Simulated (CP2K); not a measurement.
# CH9InSi2 (SMILES [SiH3][SiH2][CH2][InH2]) at GFN1-xTB

What is the energy change on altering one bond length of CH9InSi2 at GFN1-xTB? 

The calculation is run with CP2K 2026.2.

3 further runs of the same task are left out: 3 set aside as unsound or not needed.

**1. The system as given**

The species is CH9InSi2 (13 atoms), meant as a singlet with charge 0. SMILES: `[SiH3][SiH2][CH2][InH2]`. The shape comes from GFN2-xTB, which is rough for such elements, and wasn't checked as a minimum. This is one conformer, not always the lowest.

Bond lengths: Si1–Si2 2.323 Å, Si2–C3 1.899 Å, C3–In4 2.221 Å, Si1–H5 1.469 Å, Si1–H6 1.475 Å, Si1–H7 1.466 Å, Si2–H8 1.477 Å, Si2–H9 1.480 Å, C3–H10 1.092 Å, C3–H11 1.092 Å, In4–H12 1.762 Å, In4–H13 1.735 Å. Some angles: Si1–Si2–C3 108.5°, Si2–C3–In4 110.4°, Si1–Si2–H8 114.6°, Si1–Si2–H9 112.9°, C3–Si2–H8 108.2°, C3–Si2–H9 106.8°, Si2–Si1–H5 112.5°, Si2–Si1–H6 111.6°, Si2–Si1–H7 112.0°, Si2–C3–H10 111.2°.

**2. A single-point energy at GFN1-xTB**

The input, job.inp:

```
&FORCE_EVAL
   METHOD Quickstep
   &DFT
      CHARGE 0
      MULTIPLICITY 1
      &QS
         METHOD XTB
         EPS_DEFAULT 1.0E-10
         &XTB
            GFN_TYPE 1
            CHECK_ATOMIC_CHARGES F
         &END XTB
      &END QS
      # no periodic images
      &POISSON
         PERIODIC NONE
         POISSON_SOLVER ANALYTIC
      &END POISSON
      &SCF
         SCF_GUESS ATOMIC
         EPS_SCF 1.0E-07
         MAX_SCF 30
         &OT ON
            MINIMIZER DIIS
            PRECONDITIONER FULL_SINGLE_INVERSE
         &END OT
         &OUTER_SCF
            EPS_SCF 1.0E-07
            MAX_SCF 10
         &END OUTER_SCF
      &END SCF
      &PRINT
         &MOMENTS
            PERIODIC F
            REFERENCE COM
            MAX_MOMENT 1
         &END MOMENTS
         &MO_CUBES
            NLUMO 5
            NHOMO -1
            WRITE_CUBE F
         &END MO_CUBES
         &HIRSHFELD OFF
         &END HIRSHFELD
      &END PRINT
   &END DFT
   # structure
   &SUBSYS
      &CELL
         ABC [angstrom] 13.7 13.5 11.1
         PERIODIC NONE
      &END CELL
      &COORD
         Si    -1.972400    -0.232140     0.338050
         Si    -0.025470    -1.378080    -0.204000
         C      1.462340    -0.323980     0.325260
         In     1.253100     1.750480    -0.439140
         H     -2.518230     0.517980    -0.800520
         H     -1.747370     0.734070     1.429070
         H     -3.035320    -1.136950     0.787480
         H      0.102550    -2.707530     0.426970
         H      0.115930    -1.619480    -1.657320
         H      1.533510    -0.259540     1.413070
         H      2.410890    -0.714100    -0.048790
         H      2.644140     2.763400    -0.819220
         H     -0.223680     2.605870    -0.750900
      &END COORD
      &TOPOLOGY
         &CENTER_COORDINATES
         &END CENTER_COORDINATES
      &END TOPOLOGY
   &END SUBSYS
&END FORCE_EVAL

&GLOBAL
   PROJECT job
   RUN_TYPE ENERGY
   PRINT_LEVEL MEDIUM
&END GLOBAL
```

The run is started by

```sh
$ OMP_NUM_THREADS=1 cp2k.psmp -i job.inp > job.out 2>&1
```

The program printed:

```text
CP2K| version string:                                       CP2K version 2026.2
[...]
 GLOBAL| Method name                                                        CP2K
[...]
 GLOBAL| Run type                                                         ENERGY
[...]
                             - Atoms:                                         13
[...]
                             - Spherical basis functions:                     49
[...]
 Number of electrons:                                                         24
[...]
     1 OT DIIS     0.80E-01    0.0     0.02581150       -12.1400700855 -1.21E+01
[...]
    12 OT DIIS     0.80E-01    0.0     0.00000006       -12.1590161873 -3.36E-12
  *** SCF run converged in    12 steps ***
[...]
 TB_DIPOLE| Moment [Debye]          1.54163957       1.41804275      -0.05828607
 TB_DIPOLE| Derivative [a.u.]       0.00000000       0.00000000       0.00000000
[...]
 ENERGY| Total FORCE_EVAL ( QS ) energy [hartree]            -12.159016187342800
[...]
```

Wall time 1.5 s (1 thread of AMD EPYC 7R43 (Zen 3), shared host); peak memory 0.19 GiB.

**3. The distorted shape at the same level**

The input, job.inp:

```
&GLOBAL
   PROJECT job
   RUN_TYPE ENERGY
   PRINT_LEVEL MEDIUM
&END GLOBAL

&FORCE_EVAL
   METHOD QUICKSTEP
   &DFT
      &QS
         METHOD XTB
         EPS_DEFAULT 1.0E-10
         &XTB
            GFN_TYPE 1
            CHECK_ATOMIC_CHARGES F
         &END XTB
      &END QS
      &POISSON
         PERIODIC NONE
         POISSON_SOLVER ANALYTIC
      &END POISSON
      &SCF
         SCF_GUESS ATOMIC
         EPS_SCF 1.0E-07
         MAX_SCF 30
         &OT
            MINIMIZER DIIS
            PRECONDITIONER FULL_SINGLE_INVERSE
         &END OT
         &OUTER_SCF
            EPS_SCF 1.0E-07
            MAX_SCF 10
         &END OUTER_SCF
      &END SCF
      &PRINT
         &MOMENTS
            PERIODIC F
            REFERENCE COM
            MAX_MOMENT 1
         &END MOMENTS
         &MO_CUBES
            NLUMO 5
            NHOMO -1
            WRITE_CUBE F
         &END MO_CUBES
         &HIRSHFELD OFF
         &END HIRSHFELD
      &END PRINT
   &END DFT
   &SUBSYS
      &CELL
         ABC 13.7 13.5 11.3
         PERIODIC NONE
      &END CELL
      &COORD
         Si    -2.017413    -0.425413     0.119811
         Si    -0.070483    -1.571353    -0.422239
         C      1.417327    -0.517253     0.107021
         In     1.208087     1.557207    -0.657379
         H     -2.563243     0.324707    -1.018759
         H     -1.747370     0.734070     1.429070
         H     -3.080333    -1.330223     0.569241
         H      0.057537    -2.900803     0.208731
         H      0.070917    -1.812753    -1.875559
         H      1.488497    -0.452813     1.194831
         H      2.365877    -0.907373    -0.267029
         H      2.599127     2.570127    -1.037459
         H     -0.268693     2.412597    -0.969139
      &END COORD
      &TOPOLOGY
         &CENTER_COORDINATES
         &END CENTER_COORDINATES
      &END TOPOLOGY
   &END SUBSYS
&END FORCE_EVAL
```

The run is started by

```sh
$ OMP_NUM_THREADS=1 cp2k.psmp -i job.inp -o job.out
```

The program printed:

```text
CP2K| version string:                                       CP2K version 2026.2
[...]
 GLOBAL| Method name                                                        CP2K
[...]
 GLOBAL| Run type                                                         ENERGY
[...]
                             - Atoms:                                         13
[...]
                             - Spherical basis functions:                     49
[...]
 Number of electrons:                                                         24
[...]
     1 OT DIIS     0.80E-01    0.0     0.02800148       -12.1201255861 -1.21E+01
[...]
    12 OT DIIS     0.80E-01    0.0     0.00000009       -12.1409918690 -5.31E-12
  *** SCF run converged in    12 steps ***
[...]
 TB_DIPOLE| Moment [Debye]          1.29059147       1.06582846      -0.30731754
 TB_DIPOLE| Derivative [a.u.]       0.00000000       0.00000000       0.00000000
[...]
 ENERGY| Total FORCE_EVAL ( QS ) energy [hartree]            -12.140991869038800
[...]
```

Run time: 1.8 s. Hardware: 1 thread of AMD EPYC 7R43 (Zen 3), shared host; peak memory 0.2 GiB.

**4. What came out**

Level: GFN1-xTB.

| quantity | value |
| --- | --- |
| first shape: total energy | -12.15902 Eh |
| first shape: dipole moment (from atomic charges alone) | 2.10 D |
| first shape: HOMO energy | -10.94 eV |
| first shape: dispersion energy | -13.35 kJ/mol |
| distorted shape: total energy | -12.14099 Eh |
| distorted shape: dipole moment (from atomic charges alone) | 1.70 D |
| distorted shape: HOMO energy | -10.93 eV |
| distorted shape: dispersion energy | -13.68 kJ/mol |
| energy change with the Si1–H6 bond stretched from 1.475 to 1.770 Å | 0.490 eV |

In words: With the Si1–H6 bond stretched from 1.475 to 1.770 Å the energy rises by 0.49 eV (11.3 kcal/mol). The first shape isn't relaxed at this level, so the change isn't measured from a minimum. The dipole (first shape) comes from point charges on the atoms alone, without atomic dipoles, so it is partial. The dipole (distorted shape) comes from point charges on the atoms alone, without atomic dipoles, so it is partial.
